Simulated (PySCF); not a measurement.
# One shape, several levels: C2HCl5 (pentachloroethane)

We compute a comparison of 6 runs (HF/3-21G, B3LYP/6-31G*, BHLYP/6-31G*, M06-2X/6-31G*, wB97M-V/6-31G*, wB97X/6-31G*) of C2HCl5 (pentachloroethane). The job is set up through a Python script.

The calculation is run with PySCF 2.14.0.

1 further run of the same task is left out (set aside as unsound or not needed).

### Step 1. The structure to begin with

C2HCl5 has 8 atoms, charge 0, and is taken as a singlet. SMILES: `ClC(Cl)C(Cl)(Cl)Cl`. The coordinates come from a GFN2-xTB relaxation.

Bond lengths: Cl1–C2 1.771 Å, C2–Cl3 1.771 Å, C2–C4 1.523 Å, C4–Cl5 1.767 Å, C4–Cl6 1.777 Å, C4–Cl7 1.776 Å, C2–H8 1.093 Å. Some angles: Cl1–C2–Cl3 110.1°, Cl1–C2–C4 109.7°, Cl3–C2–C4 109.7°, C2–C4–Cl5 111.0°, C2–C4–Cl6 109.0°, C2–C4–Cl7 109.1°, Cl5–C4–Cl6 109.5°, Cl5–C4–Cl7 109.6°, Cl6–C4–Cl7 108.7°, Cl1–C2–H8 108.4°.

### Step 2. The energy at HF/3-21G (run 1)

Input file geometry.xyz:

```xyz
8

Cl    -0.992770    -0.225840     1.885820
C     -0.775820     0.044850     0.149410
Cl    -1.562670    -1.247260    -0.770590
C      0.710370     0.082070    -0.183330
Cl     1.492200    -1.446830     0.232520
Cl     0.905780     0.394280    -1.921280
Cl     1.474610     1.405610     0.720920
H     -1.251700     0.993120    -0.113470
```

Input file job.py:

```python
# pentachloroethane
from pyscf import gto

molecule = gto.M(
    atom='geometry.xyz',
    verbose=3,
    basis='3-21g',
    max_memory=1860,
)

myscf = molecule.RHF()
myscf.conv_tol = 1e-10
myscf.kernel()
if not myscf.converged:
    myscf = myscf.newton().run(myscf.mo_coeff, myscf.mo_occ)

e_tot = myscf.e_tot
print('E(%s) = %.9f' % ('HF', e_tot))
```

The run is started by

```bash
$ OMP_NUM_THREADS=1 python job.py
```

Standard output:

```text
converged SCF energy = -2362.30168064965
E(HF) = -2362.301680650
```

Run time: 1.8 s. Hardware: 1 thread of Arm Neoverse V1, shared host; peak memory 0.17 GiB.

### Step 3. The energy at B3LYP/6-31G(d) (spherical functions) (run 2)

geometry.xyz is that of step 2.

Input file calc.py:

```python
# pentachloroethane
from pyscf import gto, dft

mol = gto.M(
    atom='geometry.xyz',
    verbose=3,
    spin=0,
    basis='6-31g*',
    max_memory=1860,
)

mf = dft.RKS(mol, xc='b3lyp')
mf.grids.level = 5
mf.conv_tol = 1e-10
mf.kernel()
if not mf.converged:
    mf = mf.newton().run(mf.mo_coeff, mf.mo_occ)

etot = mf.e_tot
print('E = %.10f Eh' % etot)
```

The run is started by

```bash
$ OMP_NUM_THREADS=1 python calc.py
```

Standard output:

```text
converged SCF energy = -2377.74081683753
E = -2377.7408168375 Eh
```

It took 48 s on 1 thread of Arm Neoverse V1, shared host; peak memory 0.71 GiB.

Runs 3 to 4 aren't shown in full; the table further down has their settings and results.

### Step 4. The energy at wB97M-V/6-31G(d) (spherical functions) (run 5)

Input file input.py:

```python
from pyscf import gto, dft

mol = gto.M(
    atom='''
Cl    -1.876063    -0.426776     3.563683
C     -1.466087     0.084754     0.282344
Cl    -2.953018    -2.356980    -1.456204
C      1.342405     0.155090    -0.346443
Cl     2.819849    -2.734112     0.439399
Cl     1.711676     0.745081    -3.630693
Cl     2.786609     2.656218     1.362341
H     -2.365370     1.876725    -0.214427
''',
    verbose=4,
    max_memory=1860,
    charge=0,
    basis='6-31g*',
    unit='bohr',
)

calc0 = dft.RKS(mol, xc='wb97m-v')
calc0.nlcgrids.level = 1
calc0.conv_tol = 1e-10
calc0.grids.level = 5
calc0.kernel()
if not calc0.converged:
    calc0 = calc0.newton().run(calc0.mo_coeff, calc0.mo_occ)

etot = calc0.e_tot
print('E(%s) = %.9f' % ('WB97M-V', etot))
```

The run is started by

```bash
$ OMP_NUM_THREADS=1 python input.py
```

Standard output:

```text
PySCF version 2.14.0

[... 88 lines left out ...]
converged SCF energy = -2377.56304628696
E(WB97M-V) = -2377.563046287
```

Run time: 4.1 min. Hardware: 1 thread of Arm Neoverse V1, shared host; peak memory 0.71 GiB.

### Step 5. The energy at wB97X/6-31G(d) (spherical functions) (run 6)

Input file run.py:

```python
from pyscf import gto, dft

mol = gto.M(
    atom=[
    ('Cl', (-0.992770, -0.225840, 1.885820)),
    ('C', (-0.775820, 0.044850, 0.149410)),
    ('Cl', (-1.562670, -1.247260, -0.770590)),
    ('C', (0.710370, 0.082070, -0.183330)),
    ('Cl', (1.492200, -1.446830, 0.232520)),
    ('Cl', (0.905780, 0.394280, -1.921280)),
    ('Cl', (1.474610, 1.405610, 0.720920)),
    ('H', (-1.251700, 0.993120, -0.113470)),
],
    max_memory=1860,
    spin=0,
    verbose=3,
    basis='6-31g*',
)

calc0 = dft.RKS(mol, xc='wb97x')
calc0.conv_tol = 1e-10
calc0.grids.level = 5
calc0.kernel()
if not calc0.converged:
    calc0 = calc0.newton().run(calc0.mo_coeff, calc0.mo_occ)

energy = calc0.e_tot
print('E(%s) = %.9f' % ('WB97X', energy))
```

The run is started by

```bash
$ OMP_NUM_THREADS=1 python run.py
```

Standard output:

```text
converged SCF energy = -2377.65595658686
E(WB97X) = -2377.655956587
```

It took 1.8 min on 1 thread of Arm Neoverse V1, shared host; peak memory 0.71 GiB.

### Step 6. The series

```csv
run,level,integration grid,nlc grid,energy (Eh),dipole moment (D),HOMO energy (eV),LUMO energy (eV),wall time
1,HF/3-21G,–,–,-2362.301681,1.52,-12.42,2.95,1.8 s
2,B3LYP/6-31G* (spherical functions),5,–,-2377.740817,1.12,-8.42,-1.23,48 s
3,BHLYP/6-31G* (spherical functions),5,–,-2377.631685,1.18,-10.03,0.18,51 s
4,M06-2X/6-31G* (spherical functions),5,–,-2377.563681,1.15,-10.11,0.01,93 s
5,wB97M-V/6-31G* (spherical functions),5,1,-2377.563046,1.13,-10.98,1.25,4.1 min
6,wB97X/6-31G* (spherical functions),5,–,-2377.655957,1.18,-11.20,1.27,1.8 min
```

### Step 7. Results

| quantity | value |
| --- | --- |
| run 6: total energy | -2377.65596 Eh |
| run 6: dipole moment | 1.18 D |
| run 6: HOMO energy | -11.20 eV |
| run 6: LUMO energy | 1.27 eV |
| run 6: HOMO–LUMO gap | 12.48 eV |

In words: The dipole moment (its size) runs from 1.12 D (B3LYP/6-31G*) to 1.52 D (HF/3-21G). The two ends differ in method and basis. The HOMO–LUMO gap runs from 7.19 eV (B3LYP/6-31G*) to 15.37 eV (HF/3-21G). Totals of different functionals can't be ranked against each other. All runs together took 9.1 min, the longest 4.1 min.
